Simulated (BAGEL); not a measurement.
# MgSiNH5O (SMILES [NH2][Mg][O][SiH3]) at B3LYP/def2-SVP (density fitting with qzvpp-jkfit)

What is the energy change on altering one bond length of MgSiNH5O at B3LYP/def2-SVP (density fitting with qzvpp-jkfit)? 

The results are computed with BAGEL 1.2.2.

5 further runs of the same task are left out: 5 set aside as unsound or not needed. Runs told in other sessions of the task aren't counted.

**1. The structure to begin with**

The species is MgSiNH5O (9 atoms), meant as a singlet with charge 0. As SMILES, `[NH2][Mg][O][SiH3]`. The coordinates come from a PBE0-D4/def2-TZVP relaxation.

Bond lengths: N1–Mg2 1.877 Å, Mg2–O3 1.794 Å, O3–Si4 1.610 Å, N1–H5 1.009 Å, N1–H6 1.009 Å, Si4–H7 1.493 Å, Si4–H8 1.493 Å, Si4–H9 1.493 Å. Some angles: N1–Mg2–O3 180.0°, Mg2–O3–Si4 179.7°, Mg2–N1–H5 126.4°, Mg2–N1–H6 126.4°, O3–Si4–H7 111.5°, O3–Si4–H8 111.5°, O3–Si4–H9 111.5°, H5–N1–H6 107.3°, H7–Si4–H8 107.4°, H7–Si4–H9 107.4°.

**2. The energy at B3LYP/def2-SVP (density fitting with qzvpp-jkfit)**

job.json reads:

```json
{ "bagel" : [

{
  "title" : "molecule",
  "basis" : "svp",
  "df_basis" : "qzvpp-jkfit",
  "angstrom" : "true",
  "geometry" : [
    { "atom" : "N", "xyz" : [   -0.348200,    2.587700,   -1.494000 ] },
    { "atom" : "Mg", "xyz" : [   -0.122000,    0.973000,   -0.565100 ] },
    { "atom" : "O", "xyz" : [    0.093400,   -0.570900,    0.323200 ] },
    { "atom" : "Si", "xyz" : [    0.279200,   -1.956700,    1.121200 ] },
    { "atom" : "H", "xyz" : [   -0.371300,    3.511700,   -1.090300 ] },
    { "atom" : "H", "xyz" : [   -0.469200,    2.692900,   -2.489800 ] },
    { "atom" : "H", "xyz" : [   -0.400400,   -3.086900,    0.420600 ] },
    { "atom" : "H", "xyz" : [    1.720900,   -2.320400,    1.259300 ] },
    { "atom" : "H", "xyz" : [   -0.294000,   -1.876500,    2.497800 ] }
  ]
},
{ "title" : "ks", "xc_func" : "b3lyp" },
{ "title" : "print", "file" : "orbitals.molden", "orbitals" : "true" }

]}
```

Started as:

```sh
$ BAGEL_NUM_THREADS=1 BAGEL job.json > job.out
```

What it wrote:

```text
* using 1 threads per process

  ===============================================================
  ===============================================================

  *** Geometry ***

  { "atom" : "N", "xyz" : [     -0.658003,      4.890044,     -2.823251 ] },
  { "atom" : "Mg", "xyz" : [     -0.230547,      1.838704,     -1.067884 ] },
  { "atom" : "O", "xyz" : [      0.176500,     -1.078845,      0.610759 ] },
  { "atom" : "Si", "xyz" : [      0.527612,     -3.697627,      2.118761 ] },
  { "atom" : "H", "xyz" : [     -0.701655,      6.636151,     -2.060368 ] },
  { "atom" : "H", "xyz" : [     -0.886659,      5.088843,     -4.705040 ] },
  { "atom" : "H", "xyz" : [     -0.756646,     -5.833396,      0.794819 ] },
  { "atom" : "H", "xyz" : [      3.252030,     -4.384921,      2.379732 ] },
  { "atom" : "H", "xyz" : [     -0.555579,     -3.546071,      4.720158 ] },

  Number of auxiliary basis functions:      484

  Since a DF basis is specified, we compute 2- and 3-index integrals:
    o Being stored without compression. Storage requirement is 0.031 GB

  Number of basis functions:       89
  Number of electrons      :       46

    * METHOD: MOLECULE                             0.21

  *** Kohn-Sham DFT ***

    * Removing 14809 points whose weight is below 1.00e-10
    * Grid points: 119345

  === Nuclear Repulsion ===
   177.1948656045

       - DIIS with orbital gradients will be used.

  === KS iteration (b3lyp / svp) ===
      0       -576.78782811          0.14848459           0.44
      1       -438.66430786          0.19097645           0.40
      2       -427.00253322          0.12649189           0.40
      3       -574.84576550          0.12302749           0.40
      4       -611.30978425          0.08275811           0.43
      5       -613.49294674          0.08800595           0.51
      6       -621.92649410          0.03139908           0.40
      7       -618.28009856          0.07330961           0.40
      8       -619.58310934          0.05363818           0.41
      9       -622.39445039          0.00831384           0.41
     10       -622.43053898          0.00213341           0.41
     11       -622.43379616          0.00143256           0.41
     12       -622.43483599          0.00017903           0.40
     13       -622.43485883          0.00004668           0.40
     14       -622.43485931          0.00003473           0.41
     15       -622.43485989          0.00000506           0.40
     16       -622.43485990          0.00000046           0.40
     17       -622.43485990          0.00000026           0.41
     18       -622.43485990          0.00000007           0.41
     19       -622.43485990          0.00000001           0.42
     20       -622.43485990          0.00000001           0.40
    * SCF iteration converged.

    * Permanent dipole moment:
           (    0.113472,    -0.822513,     0.473398) a.u.

    * METHOD: KS                                   9.38

    * METHOD: PRINT                                0.03

  ===============================================================
```

Wall time 9.9 s (1 thread of AMD EPYC 9B14 (Zen 4), shared host); peak memory 0.5 GiB.

**3. The distorted shape**

input.json reads:

```json
{ "bagel" : [

{
  "title" : "molecule",
  "basis" : "svp",
  "df_basis" : "qzvpp-jkfit",
  "angstrom" : true,
  "geometry" : [
    { "atom" : "N", "xyz" : [      -0.564496,       2.642265,      -1.514719 ] },
    { "atom" : "Mg", "xyz" : [      -0.338296,       1.027565,      -0.585819 ] },
    { "atom" : "O", "xyz" : [      -0.122896,      -0.516335,       0.302481 ] },
    { "atom" : "Si", "xyz" : [       0.062904,      -1.902135,       1.100481 ] },
    { "atom" : "H", "xyz" : [      -0.587596,       3.566265,      -1.111019 ] },
    { "atom" : "H", "xyz" : [      -0.685496,       2.747465,      -2.510519 ] },
    { "atom" : "H", "xyz" : [      -0.616696,      -3.032335,       0.399881 ] },
    { "atom" : "H", "xyz" : [       1.720900,      -2.320400,       1.259300 ] },
    { "atom" : "H", "xyz" : [      -0.510296,      -1.821935,       2.477081 ] }
  ]
},

{
  "title" : "ks",
  "xc_func" : "b3lyp",
  "charge" : 0
},

{
  "title" : "print",
  "file" : "orbitals.molden",
  "orbitals" : true
}

]}
```

Started as:

```sh
$ BAGEL_NUM_THREADS=1 BAGEL input.json > input.out
```

What it wrote:

```text
* using 1 threads per process

  ===============================================================
  ===============================================================

  *** Geometry ***

  { "atom" : "N", "xyz" : [     -1.066743,      4.993157,     -2.862404 ] },
  { "atom" : "Mg", "xyz" : [     -0.639287,      1.941816,     -1.107037 ] },
  { "atom" : "O", "xyz" : [     -0.232240,     -0.975732,      0.571606 ] },
  { "atom" : "Si", "xyz" : [      0.118871,     -3.594514,      2.079608 ] },
  { "atom" : "H", "xyz" : [     -1.110396,      6.739264,     -2.099522 ] },
  { "atom" : "H", "xyz" : [     -1.295400,      5.191956,     -4.744193 ] },
  { "atom" : "H", "xyz" : [     -1.165387,     -5.730283,      0.755666 ] },
  { "atom" : "H", "xyz" : [      3.252030,     -4.384921,      2.379732 ] },
  { "atom" : "H", "xyz" : [     -0.964320,     -3.442958,      4.681005 ] },

  Number of auxiliary basis functions:      484

  Since a DF basis is specified, we compute 2- and 3-index integrals:
    o Being stored without compression. Storage requirement is 0.031 GB

  Number of basis functions:       89
  Number of electrons      :       46

    * METHOD: MOLECULE                             0.20

  *** Kohn-Sham DFT ***

    * Removing 14629 points whose weight is below 1.00e-10
    * Grid points: 119525

  === Nuclear Repulsion ===
   176.3367845554

       - DIIS with orbital gradients will be used.

  === KS iteration (b3lyp / svp) ===
      0       -576.34637270          0.15162727           0.45
      1       -439.15183348          0.19014809           0.41
      2       -426.30666557          0.12660253           0.40
      3       -575.52928395          0.12269407           0.40
      4       -610.99594225          0.08261428           0.40
      5       -615.41178108          0.09129176           0.41
      6       -619.95477503          0.04374730           0.40
      7       -616.02744558          0.08815420           0.40
      8       -605.97910022          0.08733134           0.40
      9       -622.25658376          0.01633196           0.40
     10       -622.26283736          0.01883420           0.40
     11       -622.41433806          0.00429436           0.40
     12       -622.42166302          0.00210444           0.40
     13       -622.42379847          0.00058328           0.40
     14       -622.42400781          0.00017437           0.40
     15       -622.42402261          0.00003153           0.41
     16       -622.42402312          0.00000415           0.40
     17       -622.42402313          0.00000141           0.40
     18       -622.42402313          0.00000036           0.40
     19       -622.42402313          0.00000012           0.41
     20       -622.42402313          0.00000005           0.40
     21       -622.42402313          0.00000001           0.41
     22       -622.42402313          0.00000000           0.40
    * SCF iteration converged.

    * Permanent dipole moment:
           (    0.288384,    -0.883629,     0.500066) a.u.

    * METHOD: KS                                  10.02

    * METHOD: PRINT                                0.03

  ===============================================================
```

Wall time 11 s (1 thread of AMD EPYC 9B14 (Zen 4), shared host); peak memory 0.5 GiB.

**4. Results**

Level: B3LYP/def2-SVP (density fitting with qzvpp-jkfit).

| quantity | value |
| --- | --- |
| first shape: total energy | -622.43486 Eh |
| first shape: dipole moment | 2.43 D |
| first shape: HOMO energy | -6.18 eV |
| first shape: LUMO energy | -1.35 eV |
| first shape: HOMO–LUMO gap | 4.82 eV |
| distorted shape: total energy | -622.42402 Eh |
| distorted shape: dipole moment | 2.68 D |
| distorted shape: HOMO energy | -6.21 eV |
| distorted shape: LUMO energy | -1.39 eV |
| distorted shape: HOMO–LUMO gap | 4.82 eV |
| energy change with the Si4–H8 bond stretched from 1.493 to 1.717 Å | 0.295 eV |

In words: With the Si4–H8 bond stretched from 1.493 to 1.717 Å the energy rises by 0.29 eV (28.5 kJ/mol). The first shape isn't relaxed at this level, so the change isn't measured from a minimum.
